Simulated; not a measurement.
# BaMn2Sb2: the cost of one run

Program: an electronic-structure code. Level of theory: DFT PBE, scalar-relativistic, plane waves, PAW. These are calculated values, not measurements.

## 1. The starting structure

It takes space group I4/mmm (No. 139, tetragonal). Conventional cell: a = 4.543 Å, b = 4.543 Å, c = 12.953 Å, α = 90.00°, β = 90.00°, γ = 90.00°. Ba (site symmetry 4/mmm) has 8 Sb at 3.66 Å and 8 Mn at 3.96 Å as nearest neighbours. Mn (site symmetry -4m2) has 4 Sb at 2.71 Å as nearest neighbours. Sb (site symmetry 4mm) is surrounded by 4 Mn at 2.71 Å.

Coordinates:

```cif
data_structure
_symmetry_space_group_name_H-M 'P 1'
_symmetry_Int_Tables_number 1
_cell_length_a 7.2293
_cell_length_b 7.2293
_cell_length_c 7.2293
_cell_angle_alpha 143.377
_cell_angle_beta 143.377
_cell_angle_gamma 52.761
_cell_volume 133.65
loop_
_atom_site_label
_atom_site_type_symbol
_atom_site_fract_x
_atom_site_fract_y
_atom_site_fract_z
_atom_site_occupancy
Ba1 Ba 0.00000 0.00000 0.00000 1
Mn1 Mn 0.75000 0.25000 0.50000 1
Mn2 Mn 0.25000 0.75000 0.50000 1
Sb1 Sb 0.36460 0.36460 0.00000 1
Sb2 Sb 0.63540 0.63540 0.00000 1
```

An earlier run at PBE left this cell at 26.730 Å³/atom and 0.00 GPa (6×6×6 mesh).

## 2. Antiferromagnetic, in the cell as typed

The input, input.yaml:

```yaml
crystal:
  lattice:
    - [-2.2713487468, 2.2713487468, 6.4764636048]
    - [2.2713487468, -2.2713487468, 6.4764636048]
    - [2.2713487468, 2.2713487468, -6.4764636048]
  atoms:
    - { symbol: Ba, position: [0.0, 0.0, 0.0] }
    - { symbol: Mn, position: [0.75, 0.25, 0.5], spin: 3.5 }
    - { symbol: Mn, position: [0.25, 0.75, 0.5], spin: -3.5 }
    - { symbol: Sb, position: [0.3646009201, 0.3646009201, 0.0] }
    - { symbol: Sb, position: [0.6353990799, 0.6353990799, 0.0] }
basis:
  ecutwfc: 300
  ecutrho_ratio: 4
kpoints:
  mp_grid: { grid: [6, 6, 6] }
hamiltonian:
  xc: pbe
scf:
  occupations: { method: gaussian, width: 0.05 }
  lower_state_search: "off"
output:
  forces: true
  stress: true
  eigenvalues: true
  populations: true
magnetization:
  spin_polarized: true
```

Command:

```
> dft run input.yaml --threads 1 --pin off --max-ram 2560MiB --backend cpu --events-out ev --progress --plain --runs-dir out
```

**Question.** How long does this run take on 1 thread of Intel Xeon Platinum 8488C (Sapphire Rapids), shared host, and how much memory does it need?

About 28 s, with a peak of 0.52 GiB.
